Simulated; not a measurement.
C2H3AlFN, SMILES N=[C]1[AlH][CH]1F, a geometry optimisation

With the program's Python interface.

Notebook, run cell by cell (the value of a cell's last expression is shown):

In [1]:
```python
import itertools

import dft as az
from ase.data import atomic_numbers, covalent_radii
import numpy as np
```

In [2]:
```python
molecule = (
    az.Crystal.molecule()
    .atom("N", (-1.2106, 0.3536, 1.5364))
    .atom("C", (-0.4033, 0.1171, 0.6164))
    .atom("Al", (1.5089, -0.2335, 0.0134))
    .atom("C", (0.0161, -0.1811, -0.8345))
    .atom("F", (-0.233, 0.9067, -1.6578))
    .atom("H", (-2.2563, 0.4961, 1.2804))
    .atom("H", (3.1481, -0.4, 0.1948))
    .atom("H", (-0.4778, -1.1159, -1.2048))
)
```

In [3]:
```python
setup = (
    molecule.calculation()
    .basis(gaussian="def2-SVP")
    .functional("r2scan")
)
symbols = [site.symbol for site in molecule.cartesian_sites]
start = np.array([site.position_ang for site in molecule.cartesian_sites], dtype=float)
report = setup.relax(force_tolerance=0.01, max_steps=100).run().report
end = np.array(report["positions_ang"])
```

In [4]:
```python
for key in ("converged", "free_energy_ev", "reference_energy_ev", "n_frozen", "n_occupied", "n_virtual"):
    print(f"{key:22s} {report[key]}")
```
```text
converged              True
free_energy_ev         -12912.514740926461
reference_energy_ev    -12912.514740926461
n_frozen               0
n_occupied             [22, 22]
n_virtual              [67, 67]
```

In [5]:
```python
radius = [covalent_radii[atomic_numbers[s]] for s in symbols]
span = lambda where, i, j: np.linalg.norm(where[i] - where[j])
bonded = [(i, j) for i, j in itertools.combinations(range(len(symbols)), 2) if min(span(start, i, j), span(end, i, j)) < 1.2 * (radius[i] + radius[j])]
print("pair        before    after (A)")
for i, j in bonded:
    print(f"{symbols[i]}{i}-{symbols[j]}{j}".ljust(10), f"{span(start, i, j):8.4f} {span(end, i, j):8.4f}")
```
```text
pair        before    after (A)
N0-C1        1.2466   1.2731
N0-H5        1.0860   1.0352
C1-Al2       2.0354   1.9447
C1-C3        1.5395   1.4920
Al2-C3       1.7176   1.9877
Al2-H6       1.6576   1.5874
C3-F4        1.3868   1.3737
C3-H7        1.1202   1.1146
```

Total energies depend on the basis set; only differences at equal settings carry meaning. The end point is the stationary point reached from this start; no frequency run checks that it is a minimum, and the basis set is modest. The whole script took 75 s on 1 thread of Arm Neoverse V2, on a shared host, peak memory 0.24 GiB.

(Lines on the test bed's own set-up are left out of the output.)
